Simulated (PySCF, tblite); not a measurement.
**C4H7ClF2Ge: geometry, infrared bands and NMR shifts**

What infrared bands and NMR shifts should C4H7ClF2Ge (`F[C@@H]1C[C@@H](F)[Ge@@H]([Cl])[CH2]1`) show?

Programs: tblite 0.8.0 and PySCF 2.14.0, with density-fitted response routines of our own. Each step states its level of theory. These are calculated values for one molecule in the gas phase, unless marked as measured. Atoms count from 0, in the outputs and in this text.

### 1 The starting structure

15 atoms, charge 0, multiplicity 1; geometry from: force field or distance geometry start.

Bonds of the start (Å): F0–C1 1.41, C1–C2 1.50, C2–C3 1.49, C3–F4 1.38, C3–Ge5 1.95, Ge5–Cl6 2.15, Ge5–C7 1.96, C7–C1 1.53, C1–H8 1.09, C2–H9 1.12, C2–H10 1.11, C3–H11 1.11, Ge5–H12 1.55, C7–H13 1.09, C7–H14 1.11.

### 2 Geometry optimisation with GFN2-xTB

Job settings and geometry (Å):

```
{"job": {"kind": "relax", "xc": "GFN2-xTB", "basis": "xTB"}, "charge": 0, "multiplicity": 1}
F      0.151600     0.436300     1.814200
C     -0.755300     0.711800     0.771100
C     -1.119000    -0.629100     0.206000
C      0.113800    -1.404200    -0.096000
F     -0.052000    -2.049400    -1.303000
Ge     1.415700     0.004200    -0.445500
Cl     2.263200    -0.105700    -2.414000
C      0.094100     1.440100    -0.265400
H     -1.591200     1.304900     1.129000
H     -1.733700    -0.421500    -0.709400
H     -1.724100    -1.169500     0.964700
H      0.430100    -2.091200     0.715500
H      2.463600     0.064800     0.696800
H      0.537600     2.360400     0.107900
H     -0.498900     1.556100    -1.194100
```

Command:

```sh
OMP_NUM_THREADS=1 python probes_run.py task.json out
```

The driver reads the jobs from task.json and runs them one after another.

The program printed:

```text
step      E/eV     max force
  0    -764.83625    2.324
  1    -765.00253    1.235
  2    -765.08864    0.634
  3    -765.14515    0.573
  4    -765.17548    0.574
  5    -765.19581    0.380
  6    -765.20791    0.276
  7    -765.21695    0.252
  8    -765.22453    0.257
  9    -765.23129    0.229
 10    -765.23699    0.211
 11    -765.24177    0.166
 12    -765.24597    0.163
 13    -765.24962    0.132
 14    -765.25227    0.143
 15    -765.25402    0.104
 16    -765.25539    0.103
 17    -765.25665    0.091
 18    -765.25783    0.115
 19    -765.25894    0.112
 20    -765.25996    0.070
 21    -765.26095    0.076
 22    -765.26199    0.083
 23    -765.26309    0.096
 24    -765.26417    0.088
 25    -765.26522    0.075
 26    -765.26630    0.081
 27    -765.26741    0.084
 28    -765.26837    0.070
 29    -765.26907    0.052
 30    -765.26959    0.049
 31    -765.27002    0.056
 32    -765.27043    0.054
 33    -765.27074    0.046
 34    -765.27094    0.027
 35    -765.27107    0.027
 36    -765.27120    0.028
 37    -765.27135    0.032
 38    -765.27148    0.025
 39    -765.27160    0.025
 40    -765.27174    0.028
 41    -765.27193    0.037
 42    -765.27221    0.051
 43    -765.27256    0.049
 44    -765.27296    0.047
 45    -765.27340    0.049
 46    -765.27388    0.050
 47    -765.27441    0.058
 48    -765.27492    0.048
 49    -765.27537    0.051
 50    -765.27577    0.050
 51    -765.27618    0.047
 52    -765.27664    0.047
 53    -765.27707    0.046
 54    -765.27739    0.049
 55    -765.27767    0.048
 56    -765.27803    0.048
 57    -765.27856    0.067
 58    -765.27923    0.073
 59    -765.27986    0.066
 60    -765.28036    0.055
 61    -765.28079    0.049
 62    -765.28120    0.053
 63    -765.28153    0.044
 64    -765.28171    0.026
 65    -765.28180    0.025
 66    -765.28187    0.024
 67    -765.28194    0.024
 68    -765.28198    0.029
 69    -765.28204    0.018
 70    -765.28208    0.014
 71    -765.28209    0.012
 72    -765.28211    0.011
 73    -765.28213    0.010
```

The steps of the relaxation: (not every step is listed)

```tsv
step	energy from step 0 (eV)	largest force (eV/Å)
0	0.0000	2.3242
1	-0.1663	1.2355
2	-0.2524	0.6342
3	-0.3089	0.5728
4	-0.3392	0.5736
5	-0.3596	0.3798
6	-0.3717	0.2756
7	-0.3807	0.2517
8	-0.3883	0.2566
14	-0.4160	0.1426
20	-0.4237	0.0702
26	-0.4301	0.0805
32	-0.4342	0.0535
38	-0.4352	0.0252
44	-0.4367	0.0467
50	-0.4395	0.0498
56	-0.4418	0.0477
62	-0.4450	0.0526
68	-0.4457	0.0287
69	-0.4458	0.0179
70	-0.4458	0.0136
71	-0.4458	0.0122
72	-0.4459	0.0106
73	-0.4459	0.0099
```

Distances of close pairs at the start and the end, largest changes first:

```tsv
bond	before (Å)	after (Å)	change (Å)
C3–Ge5	1.950	2.031	+0.082
Ge5–Cl6	2.146	2.102	-0.044
Ge5–C7	1.960	2.002	+0.042
C2–C3	1.487	1.526	+0.039
C2–H9	1.122	1.091	-0.031
Ge5–H12	1.551	1.521	-0.030
C1–C2	1.500	1.526	+0.026
F0–C1	1.409	1.390	-0.020
```

The next job starts from the end point, and lists it.

### 3 Vibrational analysis with GFN2-xTB

Job settings and geometry (Å):

```
{"job": {"kind": "ir", "xc": "GFN2-xTB", "basis": "xTB"}, "charge": 0, "multiplicity": 1}
F     -0.205202     0.517082     1.970951
C     -0.816303     0.723518     0.740188
C     -1.148900    -0.647197     0.157844
C      0.150934    -1.422840    -0.034774
F      0.007193    -2.355712    -1.043349
Ge     1.504454     0.005855    -0.538211
Cl     2.007899    -0.056454    -2.578555
C      0.183797     1.456189    -0.139909
H     -1.719496     1.310636     0.944261
H     -1.621908    -0.508048    -0.815823
H     -1.838993    -1.181245     0.812557
H      0.422826    -1.983050     0.862304
H      2.779981     0.023547     0.289891
H      0.594831     2.308957     0.394210
H     -0.305527     1.816751    -1.043496
```

The program printed:

```text
mode    cm-1     km/mol
  1      40.9      2.83
  2      87.0      0.79
  3     106.8      7.00
  4     125.9      5.52
  5     250.6     19.23
  6     290.6      4.73
  7     342.7      1.73
  8     374.8     48.31
  9     395.5      9.64
 10     431.2     14.68
 11     500.7      2.53
 12     548.0     42.94
 13     571.2     44.40
 14     625.9    156.12
 15     714.8     36.53
 16     761.9     75.44
 17     877.1     10.27
 18     900.3     39.74
 19     973.6     31.15
 20     999.3     16.09
 21    1041.7     48.86
 22    1053.4      3.43
 23    1109.7      6.31
 24    1144.8     23.25
 25    1182.2     38.09
 26    1204.6     11.23
 27    1261.1     13.12
 28    1272.5      8.19
 29    1284.9     23.25
 30    1311.6      5.15
 31    1428.8      5.06
 32    1457.1      6.83
 33    1840.5    328.71
 34    2917.1     51.21
 35    2943.3     16.50
 36    2989.2      9.60
 37    2992.7     23.79
 38    2995.2     35.54
 39    3020.1      7.90
```

Which atoms move in the most intense modes:

```tsv
cm⁻¹	km/mol	atoms
375	48.3	Cl6 58 %, Ge5 25 %
548	42.9	C7 32 %, H12 21 %, C1 12 %, Ge5 11 %
571	44.4	H12 50 %, C3 18 %, C7 13 %
626	156.1	H12 78 %
762	75.4	C7 31 %, H13 28 %, H14 25 %
1042	48.9	C3 47 %, F4 23 %, H11 12 %
1840	328.7	H12 98 %
2917	51.2	H8 93 %
```

### 4 NMR shieldings: PBE0/pcSseg-1

Same as in step 3 but for these lines:

```diff
@@ -1,2 +1,2 @@
-{"job": {"kind": "ir", "xc": "GFN2-xTB", "basis": "xTB"}, "charge": 0, "multiplicity": 1}
+{"job": {"kind": "nmr", "xc": "PBE0", "basis": "pcSseg-1"}, "charge": 0, "multiplicity": 1}
 F     -0.205202     0.517082     1.970951
```

With the program's defaults for keys left out, this is: GIAO PBE0/pcSseg-1 NMR shielding, non-relativistic, gas phase.

The program printed:

```text
coarse grid: 62360 points
cycle   1  E = -2892.3730742558  dE =  2.709e-01  |g| = 1.096e+00  |ddm| = 3.595e+00
cycle   2  E = -2892.2738887234  dE =  9.919e-02  |g| = 1.340e+00  |ddm| = 1.515e+00
cycle   3  E = -2892.4998125813  dE = -2.259e-01  |g| = 1.456e-01  |ddm| = 9.850e-01
cycle   4  E = -2892.5026383094  dE = -2.826e-03  |g| = 6.749e-02  |ddm| = 1.288e-01
cycle   5  E = -2892.5033710140  dE = -7.327e-04  |g| = 7.499e-03  |ddm| = 4.950e-02
cycle   6  E = -2892.5033834123  dE = -1.240e-05  |g| = 2.137e-03  |ddm| = 9.769e-03
cycle   7  E = -2892.5033845518  dE = -1.139e-06  |g| = 5.265e-04  |ddm| = 2.320e-03
final grid: 130432 points
cycle   8  E = -2892.5033972533  dE = -8.368e-08  |g| = 5.984e-04  |ddm| = 2.493e-03
cycle   9  E = -2892.5033972275  dE =  2.586e-08  |g| = 7.097e-04  |ddm| = 9.925e-04
cycle  10  E = -2892.5033973274  dE = -9.996e-08  |g| = 3.968e-05  |ddm| = 5.380e-04
cycle  11  E = -2892.5033973276  dE = -1.955e-10  |g| = 1.139e-05  |ddm| = 3.340e-05
converged SCF energy = -2892.5033973276

GIAO shielding tensors (ppm)
atom      isotropic    diamagn.    paramagn.     s11        s22        s33       span
  0 F      363.645     477.303    -113.658    330.712    359.011    401.212     70.500
  1 C       91.115     244.843    -153.728     63.593     74.610    135.142     71.549
  2 C      142.734     249.865    -107.131    122.014    144.909    161.280     39.266
  3 C       93.233     245.597    -152.365     46.218     80.273    153.207    106.988
  4 F      422.206     471.319     -49.114    392.323    404.345    469.949     77.625
  5 Ge    1298.382    2753.904   -1455.522   1198.171   1291.847   1405.127    206.956
  6 Cl    1010.313    1147.656    -137.343    992.652   1001.057   1037.229     44.577
  7 C      156.749     251.057     -94.309    138.554    151.329    180.363     41.809
  8 H       26.201      29.288      -3.088     23.147     24.751     30.706      7.559
  9 H       29.916      30.690      -0.773     27.046     27.822     34.881      7.836
 10 H       28.630      29.398      -0.767     24.413     26.751     34.728     10.315
 11 H       26.063      29.540      -3.476     23.135     26.666     28.389      5.254
 12 H       25.724      27.119      -1.394     18.159     21.161     37.853     19.694
 13 H       29.619      29.498       0.120     25.172     27.249     36.435     11.263
 14 H       30.468      29.932       0.536     25.915     28.455     37.033     11.118
```

It took 2.2 min on 1 thread of Intel Xeon at 2.50GHz, shared host; peak memory 1 GiB.

The references, computed at this level on geometries of the same kind, shield at (ppm): ¹H TMS 31.72, ¹³C TMS 186.9, ¹⁹F CFCl3 170.9, ⁷³Ge GeMe4 1331, ³⁵Cl HCl 950. Their shielding less the atom's gives the shift. The references are single molecules in the gas phase, so shifts against H2O, NH3, PH3, H3PO4 or CFCl3 are not on the usual liquid scales and can be off by tens of ppm.

```tsv
atoms	environment	σ (ppm)	δ (ppm)
C1	sp3 CH bonded to F	91.1	95.8
C3	sp3 CH bonded to F and Ge	93.2	93.7
C2	sp3 CH2 in a ring	142.7	44.2
C7	sp3 CH2 bonded to Ge	156.7	30.2
H12	hydrogen on a germanium bonded to 2 C, Cl, in a 5-membered ring	25.72	5.99
H11	hydrogen on an sp3 CH bonded to F and Ge	26.06	5.65
H8	hydrogen on an sp3 CH bonded to F	26.20	5.52
H10	hydrogen on an sp3 CH2 in a ring	28.63	3.09
H13	hydrogen on an sp3 CH2 bonded to Ge	29.62	2.10
H9	hydrogen on an sp3 CH2 in a ring	29.92	1.80
H14	hydrogen on an sp3 CH2 bonded to Ge	30.47	1.25
F0	fluorine on an sp3 carbon	363.6	-192.7
F4	fluorine on an sp3 carbon	422.2	-251.3
Ge5	germanium bonded to 2 C, Cl, H, in a 5-membered ring	1298	33
Cl6	chlorine bonded to Ge	1010	-61
```

Charges from the same density, by scheme (e):

```tsv
atoms	Mulliken	IAO	Hirshfeld	ESP fit
F0	-0.34	-0.34	-0.11	-0.25
C1	0.10	0.18	0.06	0.26
C2	-0.17	-0.29	-0.09	-0.30
C3	-0.05	-0.05	-0.02	0.26
F4	-0.33	-0.32	-0.12	-0.27
Ge5	0.67	0.78	0.37	0.23
Cl6	-0.32	-0.29	-0.15	-0.17
C7	-0.44	-0.53	-0.16	-0.31
```

Mayer bond orders: F0–C1 0.84, C1–C2 1.01, C2–C3 0.97, C3–F4 0.84, C3–Ge5 0.87, Ge5–Cl6 0.98, Ge5–C7 0.93, C7–C1 0.99.

Ring of atoms C1, C2, C3, Ge5, C7: NICS(0) -3.7, NICS(1) -3.6, NICS(1)zz -2.2 ppm (means of both faces; NICS(1) differs between them: -5.0 and -2.2).

The two faces differ (NICS(1)zz -6.1 and 1.7 ppm).

Orbitals, density, ELF and potential are computed afterwards from the orbital file.

Frontier orbitals at PBE0/pcSseg-1, with the share of their density that lies nearest to each atom:

```tsv
orbital	energy (eV)	lies on
HOMO	-7.87	C3 23 %; Ge5 15 %; Cl6 14 %
LUMO	0.00	Ge5 30 %; Cl6 24 %; H12 12 %
```

ELF in a plane through or near 6 of the atoms.

Ten even steps from ' ' (0.00) to '@' (1.00):
```
                                                        
                                                        
                                                        
                          ..--++==--..                  
                          ::**####**--                  
              ==%%%%::    ..++####**--                  
            ::@@@@@@%%--::--++##==::                    
            ==@@@@@@@@##%%%%::--++--..    ..::..        
              ==##%%++..++%%##%%##==::::::====--::      
                ..==%%%%##::::++..--::..==++++==--..    
              ==++**==--**--::----****..==++++==--..    
            ##@@@@@@::##########::::::..----==--::      
            %%@@@@@@##**%%--..%%%%**--..........        
            --@@@@##....++######==--..                  
              ..::    ..**@@@@%%--..                    
                        **@@@@%%::                      
                        ::**##==                        
                                                        
                                                        
                                                        
```
The map spans 11.2 Å across and 10.0 Å up, centred on the molecule. Atoms in the plane (x, y in Å): C1 (-1.1, -0.6), C3 (0.3, 1.4), Ge5 (1.6, -0.2), C7 (0.1, -1.5), H8 (-2.1, -1.1), H10 (-1.9, 1.4).

On the surface of density 0.002 e/bohr³ the electrostatic potential runs from -1.05 V near F4 to 1.17 V near H8.

### 5 Outcome

| quantity | value |
| --- | --- |
| strongest single infrared mode (GFN2-xTB) | 1840 cm⁻¹, 329 km/mol |
| zero-point energy (GFN2-xTB) | 63.4 kcal/mol |
| ¹³C shifts against TMS (PBE0/pcSseg-1) | 95.8, 93.7, 44.2, 30.2 ppm |
| ¹H shifts against TMS (PBE0/pcSseg-1) | 5.99, 5.65, 5.52, 3.09, 2.10, 1.80, 1.25 ppm |
| ¹⁹F shifts against CFCl3 (PBE0/pcSseg-1) | -192.7, -251.3 ppm |
| ⁷³Ge shifts against GeMe4 (PBE0/pcSseg-1) | 33 ppm |
| ³⁵Cl shifts against HCl (PBE0/pcSseg-1) | -61 ppm |
| surface potential, least and greatest | -1.05 V and 1.17 V |

The optimisation took 73 steps and gained 0.446 eV; among the close pairs (by a distance rule), C3–Ge5 changed most, from 1.950 to 2.031 Å. All 39 modes are real, so the xTB geometry is a minimum. The strongest single mode, at 1840 cm⁻¹, moves mainly H12. GFN2-xTB is a fitted tight-binding method: band positions and strengths are rough. Its intensities can rank the bands wrongly. At PBE0/pcSseg-1: The largest span, 207 ppm, is at Ge5, where the paramagnetic term is -1456 ppm. Spin-orbit coupling is left out, which matters for shieldings and couplings at and beside the heavy atoms.
